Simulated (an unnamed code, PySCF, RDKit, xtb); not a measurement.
# C3H9BrO2Si: ranking a sample of isomers

A sample of isomers of C3H9BrO2Si is drawn. Aim: find which of them has the lowest free energy at 298.15 K, then its properties. The sample is small against all isomers, and the most stable one of this formula need not be in it.

The funnel: GFN2-xTB relaxations, single points with a density functional, relaxations at B3LYP-D3(BJ)/def2-SVP, harmonic vibrations (at GFN2-xTB), and a last energy at a higher level. All values are calculated.

### 1 Drawing up candidates

Isomers were taken from a list of plausible structures; this is a sample, not all of them. That gives 7 candidates.

| label | SMILES | spin |
| --- | --- | --- |
| c122 | CO[SiH](CBr)OC | singlet |
| c125 | CO[Si](C)(Br)OC | singlet |
| c146 | COCO[Si@H](C)Br | singlet |
| c330 | C[C@H](CBr)O[SiH2]O | singlet |
| c427 | COCO[SiH2]CBr | singlet |
| c622 | CCO[Si@H](Br)OC | singlet |
| c893 | CO[SiH2]OCCBr | singlet |

Candidates are built by distance geometry, with a force field where one applies, in up to four conformers (letters a to d).

### 2 Cheap relaxation of all starts

All 25 starts are relaxed the same way. One of them, c427a (taken from a list of plausible isomers, embedded by distance geometry and MMFF94), in full:

start.xyz

```xyz
16
c427a
C      0.650010     1.660026    -1.396839
C      0.784179     0.393802     0.615264
C      0.986289    -2.383235    -1.540872
Br     0.975945    -4.355613    -1.837018
O      0.061498     0.591059    -0.575520
O      1.963596    -0.388613     0.302419
Si     1.904198    -2.006960     0.032880
H      0.695448     2.605221    -0.840778
H     -0.002161     1.819863    -2.248739
H      1.666371     1.296363    -1.683133
H      1.034857     1.246014     1.090320
H      0.141637    -0.203731     1.306157
H      1.232216    -2.682849     1.190230
H      3.279582    -2.503288    -0.078042
H      1.341462    -1.971889    -2.430908
H     -0.101832    -2.111610    -1.448024
```

The run is started by

```console
xtb start.xyz --gfn 2 --opt
```

Log, shortened:

```text
* xtb version 6.7.1
[...]
          :  # basis functions                  49          :
[...]
          :  # electrons                        44          :
[...]
          :  Hamiltonian                  GFN2-xTB          :
[...]
          :  net charge                          0          :
          :  unpaired electrons                  0          :
[...]
   *** convergence criteria satisfied after 15 iterations ***
[...]
   *** GEOMETRY OPTIMIZATION CONVERGED AFTER 22 ITERATIONS ***
[...]
   *** convergence criteria satisfied after 3 iterations ***
[...]
         ::                     SUMMARY                     ::
         :::::::::::::::::::::::::::::::::::::::::::::::::::::
         :: total energy             -25.001038592329 Eh    ::
         :: gradient norm              0.000259206949 Eh/a0 ::
         :: HOMO-LUMO gap              4.873665819684 eV    ::
         ::.................................................::
         :: SCC energy               -25.189054472157 Eh    ::
         :: -> isotropic ES            0.059689428813 Eh    ::
         :: -> anisotropic ES         -0.001513325870 Eh    ::
         :: -> anisotropic XC         -0.006178442674 Eh    ::
         :: -> dispersion             -0.011525682289 Eh    ::
         :: repulsion energy           0.188015879828 Eh    ::
         :: add. restraining           0.000000000000 Eh    ::
         :: total charge              -0.000000000000 e     ::
         :::::::::::::::::::::::::::::::::::::::::::::::::::::
[...]
        22        2.0000           -0.3938603             -10.7175 (HOMO)
        23                         -0.2147564              -5.8438 (LUMO)
[...]
          | TOTAL ENERGY              -25.001038592329 Eh   |
          | GRADIENT NORM               0.000259206949 Eh/α |
          | HOMO-LUMO GAP               4.873665819684 eV   |
           -------------------------------------------------
[...]
```

### 3 What the search left

25 of the 25 relaxations converged. 25 distinct structures remain, the lowest 22 here:

| label | start | SMILES after | spin | energy (kcal/mol) |
| --- | --- | --- | --- | --- |
| c622b | drawn | CCO[Si@H](Br)OC | singlet | 0.0 |
| c622a | drawn | CCO[Si@H](Br)OC | singlet | 2.1 |
| c125b | drawn | CO[Si](C)(Br)OC | singlet | 12.8 |
| c125c | drawn | CO[Si](C)(Br)OC | singlet | 12.9 |
| c125a | drawn | CO[Si](C)(Br)OC | singlet | 14.1 |
| c330c | drawn | C[C@H](CBr)O[SiH2]O | singlet | 23.0 |
| c330a | drawn | C[C@H](CBr)O[SiH2]O | singlet | 24.4 |
| c330d | drawn | C[C@H](CBr)O[SiH2]O | singlet | 24.6 |
| c330b | drawn | C[C@H](CBr)O[SiH2]O | singlet | 25.7 |
| c893c | drawn | CO[SiH2]OCCBr | singlet | 33.8 |
| c146c | drawn | COCO[Si@H](C)Br | singlet | 33.9 |
| c893d | drawn | CO[SiH2]OCCBr | singlet | 34.3 |
| c893a | drawn | CO[SiH2]OCCBr | singlet | 34.6 |
| c893b | drawn | CO[SiH2]OCCBr | singlet | 35.8 |
| c146a | drawn | COCO[Si@H](C)Br | singlet | 35.9 |
| c146b | drawn | COCO[Si@H](C)Br | singlet | 36.5 |
| c146d | drawn | COCO[Si@H](C)Br | singlet | 36.8 |
| c122a | drawn | CO[SiH](CBr)OC | singlet | 41.4 |
| c122c | drawn | CO[SiH](CBr)OC | singlet | 43.2 |
| c122d | drawn | CO[SiH](CBr)OC | singlet | 44.5 |
| c122b | drawn | CO[SiH](CBr)OC | singlet | 44.8 |
| c427a | drawn | COCO[SiH2]CBr | singlet | 67.3 |

### 4 Screening with a density functional

A choice of the minima (the low ones first, few conformers of a pattern, up to a cap) and the lowest that fell apart get a single point at r2SCAN-D4/def2-SVP on the tight-binding geometry, and one at HF/STO-3G for comparison. The lowest singlets are also tried as triplets at the same geometry (label ending in t). Within 30 kcal/mol but not screened, among others: c125a, c330d, c330b. The first, c622b:

input.yaml

```yaml
basis:
  gaussian:
    orbitals: def2-SVP
crystal:
  periodic: [false, false, false]
  atoms:
    - {symbol: C, position_ang: [2.665900, -0.606207, -1.772772]}
    - {symbol: C, position_ang: [1.525163, 0.017261, -0.987252]}
    - {symbol: C, position_ang: [-2.210589, 0.446880, -3.892348]}
    - {symbol: Br, position_ang: [-1.722603, -1.217776, 0.098584]}
    - {symbol: O, position_ang: [0.381643, 0.090576, -1.800340]}
    - {symbol: O, position_ang: [-2.105158, -0.126211, -2.626777]}
    - {symbol: Si, position_ang: [-1.162287, 0.276601, -1.396563]}
    - {symbol: H, position_ang: [2.870918, -0.019446, -2.664811]}
    - {symbol: H, position_ang: [3.558499, -0.640600, -1.155431]}
    - {symbol: H, position_ang: [2.401900, -1.616814, -2.072644]}
    - {symbol: H, position_ang: [1.301076, -0.583314, -0.097202]}
    - {symbol: H, position_ang: [1.789289, 1.029977, -0.660239]}
    - {symbol: H, position_ang: [-1.431656, 1.591503, -0.838856]}
    - {symbol: H, position_ang: [-2.565313, 1.477208, -3.814998]}
    - {symbol: H, position_ang: [-1.245739, 0.440377, -4.401802]}
    - {symbol: H, position_ang: [-2.929124, -0.141357, -4.463503]}
scf:
  lower_state_search: off
hamiltonian:
  xc: {name: r2SCAN}
  dispersion: d4
```

The run is started by

```console
dft run input.yaml --threads 4 --pin off --max-ram 7830MiB --events-out events.jsonl --progress --plain --runs-dir runs
```

Log, shortened:

```text
Warning: RAYON_NUM_THREADS=4 ignored (pool sized by the plan → 4); use --threads N
Functional definition: r2SCAN
  name "r2SCAN"
[...]
1823 factors; their error is unknown
[...]
mean field -85257.43862519 eV, -3133.1530799082 hartree, gradient 9.5e-6 eV, S^2 0.000000; 0 other end points of the search recorded, 0 dependent functions left out
reference -85257.43863773 eV, -3133.1530803690 hartree; 46, 46 occupied and 119, 119 virtual orbitals, 1823 factors
Total energy: -85257.54085127 eV, -3133.1568366474 hartree
Checks for a lower state left out: stability, starts, cluster_reference, orbital_swaps, neighbouring_geometries, increment
```

Wall time 2.9 s (4 threads of Arm Neoverse V1, shared host); peak memory 0.24 GiB.

Relative energies in kcal/mol, each column from its lowest structure that stays in one piece:

| label | SMILES | spin | GFN2-xTB | HF/STO-3G | r2SCAN-D4/def2-SVP |
| --- | --- | --- | --- | --- | --- |
| c125b | CO[Si](C)(Br)OC | singlet | 12.8 | 0.0 | 0.0 |
| c125c | CO[Si](C)(Br)OC | singlet | 12.9 | 1.2 | 3.2 |
| c622a | CCO[Si@H](Br)OC | singlet | 2.1 | 14.7 | 12.6 |
| c622b | CCO[Si@H](Br)OC | singlet | 0.0 | 14.5 | 13.0 |
| c330a | C[C@H](CBr)O[SiH2]O | singlet | 24.4 | 47.8 | 33.7 |
| c330c | C[C@H](CBr)O[SiH2]O | singlet | 23.0 | 49.0 | 37.0 |
| c125bt | CO[Si](C)(Br)OC | triplet | – | – | 179.0 |
| c622at | CCO[Si@H](Br)OC | triplet | – | – | 184.6 |

Measured from c125b, GFN2-xTB misplaces c330c by 27 kcal/mol against r2SCAN-D4/def2-SVP, so minima dropped on its energies alone could hide the lowest isomer.

### 5 Third filter: density-functional geometries

3 candidates are relaxed at B3LYP-D3(BJ)/def2-SVP (chosen among the lowest in one piece, one conformer a pattern). The first, c125b:

input.yaml

```yaml
crystal:
  periodic: [false, false, false]
  atoms:
    - {symbol: C, position_ang: [0.980586, 0.757487, -2.483693]}
    - {symbol: C, position_ang: [-1.185080, -1.234097, 0.502538]}
    - {symbol: C, position_ang: [1.417339, 0.898323, 2.094324]}
    - {symbol: Br, position_ang: [2.058507, -1.870345, -0.080759]}
    - {symbol: O, position_ang: [0.121648, 0.100945, -1.590866]}
    - {symbol: O, position_ang: [0.915449, 0.862347, 0.787214]}
    - {symbol: Si, position_ang: [0.393647, -0.395364, -0.087890]}
    - {symbol: H, position_ang: [0.442450, 0.880845, -3.423352]}
    - {symbol: H, position_ang: [1.264095, 1.734833, -2.089835]}
    - {symbol: H, position_ang: [1.883188, 0.165565, -2.654717]}
    - {symbol: H, position_ang: [-1.483733, -2.038308, -0.161869]}
    - {symbol: H, position_ang: [-2.003885, -0.523967, 0.553170]}
    - {symbol: H, position_ang: [-1.047198, -1.657323, 1.493952]}
    - {symbol: H, position_ang: [0.617672, 0.716034, 2.814709]}
    - {symbol: H, position_ang: [2.198892, 0.146382, 2.230646]}
    - {symbol: H, position_ang: [1.836178, 1.890551, 2.259013]}
basis:
  gaussian:
    orbitals: def2-SVP
hamiltonian:
  xc: {name: B3LYP}
  dispersion: d3bj
scf:
  lower_state_search: "off"
relax:
  f_tol: 0.006
```

The run is started by

```console
dft run input.yaml --threads 4 --pin off --max-ram 7830MiB --events-out events.jsonl --progress --plain --runs-dir runs
```

Log, shortened:

```text
Warning: RAYON_NUM_THREADS=4 ignored (pool sized by the plan → 4); use --threads N
[...]
Functional definition: B3LYP
  name "B3LYP"
[...]
1762 factors; integrals over basis functions are off by at most 3.2e-4 eV
[...]
mean field -85264.22775582 eV, -3133.4025758569 hartree, gradient 1.5e-6 eV, S^2 0.000000; 0 other end points of the search recorded, 0 dependent functions left out
[...]
Atom 12 at    -1.059295    -1.596046     1.557707 Å, force    -0.000552     0.000056    -0.000597 eV/Å
Atom 13 at     0.712006     0.580106     2.843155 Å, force     0.000828     0.000920    -0.001445 eV/Å
Atom 14 at     2.309243     0.259030     2.099750 Å, force    -0.001228     0.001103     0.000042 eV/Å
Atom 15 at     1.723487     1.941422     2.281162 Å, force    -0.000541    -0.001678    -0.000525 eV/Å
Dipole moment:    -0.091852     0.188159     0.195483 e Å
Checks for a lower state left out: stability, starts, cluster_reference, orbital_swaps, neighbouring_geometries, increment
```

It took 40 s on 4 threads of Arm Neoverse V1, shared host; peak memory 0.49 GiB.

Energy change by step (eV): 0.0000, -0.0911, -0.1081, -0.1104, -0.1130, -0.1132, -0.1134, -0.1135, -0.1137, -0.1137, -0.1137.

After the run. Bond lengths: C1–O5 1.414 Å, C3–O6 1.409 Å, C2–Si7 1.853 Å, Br4–Si7 2.264 Å, O5–Si7 1.642 Å, O6–Si7 1.652 Å, C1–H8 1.100 Å, C1–H9 1.103 Å, C1–H10 1.104 Å, C2–H11 1.100 Å, C2–H12 1.102 Å, C2–H13 1.101 Å, C3–H14 1.105 Å, C3–H15 1.104 Å, C3–H16 1.101 Å. Some angles: C1–O5–Si7 125.8°, C3–O6–Si7 128.7°, C2–Si7–Br4 109.3°, C2–Si7–O5 108.9°, C2–Si7–O6 114.2°, Br4–Si7–O5 109.5°, Br4–Si7–O6 107.1°, O5–Si7–O6 107.8°, O5–C1–H8 108.3°, O5–C1–H9 111.3°.

### 6 After refinement

| label | spin | r2SCAN-D4/def2-SVP (kcal/mol) | B3LYP-D3(BJ)/def2-SVP, relaxed (kcal/mol) | time |
| --- | --- | --- | --- | --- |
| c125b | singlet | 0.0 | 0.0 | 40 s |
| c622a | singlet | 12.6 | 10.1 | 89 s |
| c330a | singlet | 33.7 | 30.9 | 56 s |

c125b: Bond lengths: C1–O5 1.414 Å, C3–O6 1.409 Å, C2–Si7 1.853 Å, Br4–Si7 2.264 Å, O5–Si7 1.642 Å, O6–Si7 1.652 Å, C1–H8 1.100 Å, C1–H9 1.103 Å, C1–H10 1.104 Å, C2–H11 1.100 Å, C2–H12 1.102 Å, C2–H13 1.101 Å, C3–H14 1.105 Å, C3–H15 1.104 Å, C3–H16 1.101 Å. Some angles: C1–O5–Si7 125.8°, C3–O6–Si7 128.7°, C2–Si7–Br4 109.3°, C2–Si7–O5 108.9°, C2–Si7–O6 114.2°, Br4–Si7–O5 109.5°, Br4–Si7–O6 107.1°, O5–Si7–O6 107.8°, O5–C1–H8 108.3°, O5–C1–H9 111.3°.

c622a: Bond lengths: C1–C2 1.516 Å, C2–O5 1.425 Å, C3–O6 1.415 Å, Br4–Si7 2.232 Å, O5–Si7 1.652 Å, O6–Si7 1.648 Å, C1–H8 1.101 Å, C1–H9 1.101 Å, C1–H10 1.101 Å, C2–H11 1.107 Å, C2–H12 1.106 Å, Si7–H13 1.476 Å, C3–H14 1.100 Å, C3–H15 1.104 Å, C3–H16 1.104 Å. Some angles: C1–C2–O5 109.1°, C2–O5–Si7 124.5°, C3–O6–Si7 126.2°, Br4–Si7–O5 105.1°, Br4–Si7–O6 110.3°, O5–Si7–O6 112.3°, C1–C2–H11 110.3°, C1–C2–H12 110.5°, O5–C2–H11 109.9°, O5–C2–H12 109.9°.

c330a: Bond lengths: C1–C2 1.527 Å, C2–C3 1.523 Å, C3–Br4 1.973 Å, C2–O5 1.413 Å, O5–Si7 1.672 Å, O6–Si7 1.660 Å, C1–H8 1.101 Å, C1–H9 1.100 Å, C1–H10 1.101 Å, C2–H11 1.106 Å, C3–H12 1.097 Å, C3–H13 1.097 Å, Si7–H14 1.486 Å, Si7–H15 1.485 Å, O6–H16 0.969 Å. Some angles: C1–C2–C3 110.2°, C1–C2–O5 109.5°, C3–C2–O5 109.1°, C2–C3–Br4 112.9°, C2–O5–Si7 125.3°, O5–Si7–O6 110.3°, C1–C2–H11 109.3°, C3–C2–H11 108.2°, O5–C2–H11 110.6°, C2–C1–H8 111.5°.

### 7 Are they minima? Harmonic frequencies

The lowest few in one piece go on as finalists. In this search the thermal terms come from GFN2-xTB at its own nearest minimum. The first, c125b:

start.xyz

```xyz
16
c125b
C      1.007166     0.756893    -2.467058
C     -1.205422    -1.238935     0.526799
C      1.417122     0.908134     2.057560
Br     2.034757    -1.915045    -0.085897
O      0.070425     0.087715    -1.645419
O      0.820504     0.883818     0.780795
Si     0.332800    -0.421920    -0.106199
H      0.519119     0.998033    -3.423256
H      1.354215     1.693487    -1.998232
H      1.885765     0.119689    -2.670166
H     -1.470793    -2.100787    -0.103600
H     -2.041344    -0.521684     0.515484
H     -1.059295    -1.596046     1.557707
H      0.712006     0.580106     2.843155
H      2.309243     0.259030     2.099750
H      1.723487     1.941422     2.281162
```

The run is started by

```console
xtb start.xyz --gfn 2 --ohess tight
```

Log, shortened:

```text
[...]
         ::                     SUMMARY                     ::
         :::::::::::::::::::::::::::::::::::::::::::::::::::::
         :: total energy             -25.088018881818 Eh    ::
         :: gradient norm              0.000157200999 Eh/a0 ::
         :: HOMO-LUMO gap              7.067912470017 eV    ::
         ::.................................................::
         :: SCC energy               -25.307293755185 Eh    ::
         :: -> isotropic ES            0.063506181407 Eh    ::
         :: -> anisotropic ES         -0.005195542759 Eh    ::
         :: -> anisotropic XC         -0.020055579136 Eh    ::
         :: -> dispersion             -0.011753952382 Eh    ::
         :: repulsion energy           0.219274873368 Eh    ::
         :: add. restraining           0.000000000000 Eh    ::
         :: total charge               0.000000000000 e     ::
         :::::::::::::::::::::::::::::::::::::::::::::::::::::
[...]
          | TOTAL ENERGY              -25.088018881838 Eh   |
          | TOTAL ENTHALPY            -24.954305162293 Eh   |
          | TOTAL FREE ENERGY         -25.005547640270 Eh   |
          | GRADIENT NORM               0.000157290477 Eh/α |
[...]
```

### 8 Zero-point energy and free-energy terms

As xtb prints them, at 298.15 K, with its own treatment of low modes:

| label | SMILES | spin | lowest mode (cm⁻¹) | zero-point (kcal/mol) | G − E (kcal/mol) |
| --- | --- | --- | --- | --- | --- |
| c125b | CO[Si](C)(Br)OC | singlet | 47 | 76.1 | 51.8 |
| c622a | CCO[Si@H](Br)OC | singlet | 12 | 75.8 | 51.6 |
| c330a | C[C@H](CBr)O[SiH2]O | singlet | 43 | 73.7 | 50.8 |

### 9 Energies at the top level

Single points at CCSD(T)/def2-SVP + MP2/def2-TZVPP - MP2/def2-SVP on the refined geometries decide the order.

c125b, CCSD(T)/def2-SVP:

input.yaml

```yaml
crystal:
  periodic: [false, false, false]
  atoms:
    - {symbol: C, position_ang: [1.007166, 0.756893, -2.467058]}
    - {symbol: C, position_ang: [-1.205422, -1.238935, 0.526799]}
    - {symbol: C, position_ang: [1.417122, 0.908134, 2.057560]}
    - {symbol: Br, position_ang: [2.034757, -1.915045, -0.085897]}
    - {symbol: O, position_ang: [0.070425, 0.087715, -1.645419]}
    - {symbol: O, position_ang: [0.820504, 0.883818, 0.780795]}
    - {symbol: Si, position_ang: [0.332800, -0.421920, -0.106199]}
    - {symbol: H, position_ang: [0.519119, 0.998033, -3.423256]}
    - {symbol: H, position_ang: [1.354215, 1.693487, -1.998232]}
    - {symbol: H, position_ang: [1.885765, 0.119689, -2.670166]}
    - {symbol: H, position_ang: [-1.470793, -2.100787, -0.103600]}
    - {symbol: H, position_ang: [-2.041344, -0.521684, 0.515484]}
    - {symbol: H, position_ang: [-1.059295, -1.596046, 1.557707]}
    - {symbol: H, position_ang: [0.712006, 0.580106, 2.843155]}
    - {symbol: H, position_ang: [2.309243, 0.259030, 2.099750]}
    - {symbol: H, position_ang: [1.723487, 1.941422, 2.281162]}
basis:
  gaussian: {orbitals: def2-SVP}
correlation: {method: ccsd_t, frozen_orbitals: {C: 1, O: 1, Si: 5, H: 0, Br: 9}}
```

The run is started by

```console
dft run input.yaml --threads 4 --pin off --max-ram 7830MiB --events-out events.jsonl --progress --plain --runs-dir runs
```

Log, shortened:

```text
Warning: RAYON_NUM_THREADS=4 ignored (pool sized by the plan → 4); use --threads N
Functional definition: HF
  name "HF"
[...]
1636 factors; integrals over basis functions are off by at most 1.5e-3 eV
[...]
mean field -85156.69689010 eV, -3129.4508894290 hartree, gradient 5.0e-6 eV, S^2 0.000000; 0 other end points of the search recorded, 0 dependent functions left out
19 core orbitals not correlated: weight in the atoms' cores, before any rotation towards them, 1.000 or more for the frozen orbitals, at most 0.000 for the correlated occupied ones
reference -85156.69689010 eV, -3129.4508894290 hartree; 27, 27 occupied and 119, 119 virtual orbitals, 1636 factors
second order -30.41309146 eV of doubles, -0.00000000 eV of singles
cycle   1  -31.18014463 eV  change   -7.7e-1 eV  update   1.2e-1
[...]
cycle   8  -32.05637112 eV  change    4.3e-5 eV  update   4.2e-5
perturbative correction -0.81271798 eV, -0.0298668349 hartree
Total energy: -85189.56597920 eV, -3130.6588061739 hartree
```

It took 85 s on 4 threads of Arm Neoverse V1, shared host; peak memory 1.8 GiB.

### 10 c125b at MP2/def2-TZVPP

input.yaml, as its differences from that of step 9:

```diff
@@ -20,3 +20,6 @@
 basis:
-  gaussian: {orbitals: def2-SVP}
-correlation: {method: ccsd_t, frozen_orbitals: {C: 1, O: 1, Si: 5, H: 0, Br: 9}}
+  gaussian:
+    orbitals: def2-TZVPP
+correlation:
+  method: mp2
+  frozen_orbitals: {C: 1, O: 1, Si: 5, H: 0, Br: 9}
```

The run is started by

```console
dft run input.yaml --threads 4 --pin off --max-ram 7830MiB --events-out events.jsonl --progress --plain --runs-dir runs
```

Log, shortened:

```text
Warning: RAYON_NUM_THREADS=4 ignored (pool sized by the plan → 4); use --threads N
[... 2 set-up lines as earlier in the session ...]
[...]
2227 factors; integrals over basis functions are off by at most 1.1e-3 eV
[...]
mean field -85177.01607593 eV, -3130.1976057353 hartree, gradient 3.7e-6 eV, S^2 0.000000; 0 other end points of the search recorded, 0 dependent functions left out
19 core orbitals not correlated: weight in the atoms' cores, before any rotation towards them, 1.000 or more for the frozen orbitals, at most 0.000 for the correlated occupied ones
reference -85177.01607593 eV, -3130.1976057353 hartree; 27, 27 occupied and 325, 325 virtual orbitals, 2227 factors
second order -37.82204479 eV of doubles, -0.00000000 eV of singles
Total energy: -85214.83812072 eV, -3131.5875402447 hartree
```

Run time: 16 s. Hardware: 4 threads of Arm Neoverse V1, shared host; peak memory 1.5 GiB.

### 11 c622a at CCSD(T)/def2-SVP

input.yaml

```yaml
crystal:
  periodic: [false, false, false]
  atoms:
    - {symbol: C, position_ang: [-1.785293, 1.464303, -0.403159]}
    - {symbol: C, position_ang: [-0.840066, 0.560384, 0.363389]}
    - {symbol: C, position_ang: [2.195307, -1.761840, -1.034539]}
    - {symbol: Br, position_ang: [3.563352, 1.466067, 0.043438]}
    - {symbol: O, position_ang: [0.500640, 0.980301, 0.127549]}
    - {symbol: O, position_ang: [1.992763, -1.312099, 0.291202]}
    - {symbol: Si, position_ang: [1.836499, 0.255846, 0.774435]}
    - {symbol: H, position_ang: [-1.573201, 1.415164, -1.482361]}
    - {symbol: H, position_ang: [-2.830981, 1.161296, -0.236069]}
    - {symbol: H, position_ang: [-1.665335, 2.509186, -0.078194]}
    - {symbol: H, position_ang: [-1.062555, 0.601344, 1.446858]}
    - {symbol: H, position_ang: [-0.966138, -0.491497, 0.045930]}
    - {symbol: H, position_ang: [1.813757, 0.230570, 2.249923]}
    - {symbol: H, position_ang: [2.235650, -2.861219, -1.025603]}
    - {symbol: H, position_ang: [3.144380, -1.376510, -1.445440]}
    - {symbol: H, position_ang: [1.374332, -1.444393, -1.701355]}
basis:
  gaussian:
    orbitals: def2-SVP
correlation:
  method: ccsd_t
  frozen_orbitals: {C: 1, O: 1, Si: 5, H: 0, Br: 9}
```

The run is started by

```console
dft run input.yaml --threads 4 --pin off --max-ram 7830MiB --events-out events.jsonl --progress --plain --runs-dir runs
```

Log, shortened:

```text
Warning: RAYON_NUM_THREADS=4 ignored (pool sized by the plan → 4); use --threads N
[... 2 set-up lines as earlier in the session ...]
[...]
1635 factors; integrals over basis functions are off by at most 1.6e-3 eV
[...]
mean field -85156.32954605 eV, -3129.4373897839 hartree, gradient 6.2e-6 eV, S^2 0.000000; 0 other end points of the search recorded, 0 dependent functions left out
19 core orbitals not correlated: weight in the atoms' cores, before any rotation towards them, 1.000 or more for the frozen orbitals, at most 0.000 for the correlated occupied ones
reference -85156.32954605 eV, -3129.4373897839 hartree; 27, 27 occupied and 119, 119 virtual orbitals, 1635 factors
second order -30.38832954 eV of doubles, -0.00000000 eV of singles
cycle   1  -31.17017188 eV  change   -7.8e-1 eV  update   1.2e-1
[...]
cycle   8  -32.06827377 eV  change    5.1e-5 eV  update   4.4e-5
perturbative correction -0.81507764 eV, -0.0299535509 hartree
Total energy: -85189.21289746 eV, -3130.6458306593 hartree
```

Run time: 86 s. Hardware: 4 threads of Arm Neoverse V1, shared host; peak memory 1.8 GiB.

(Continued in part 2 of 2.)
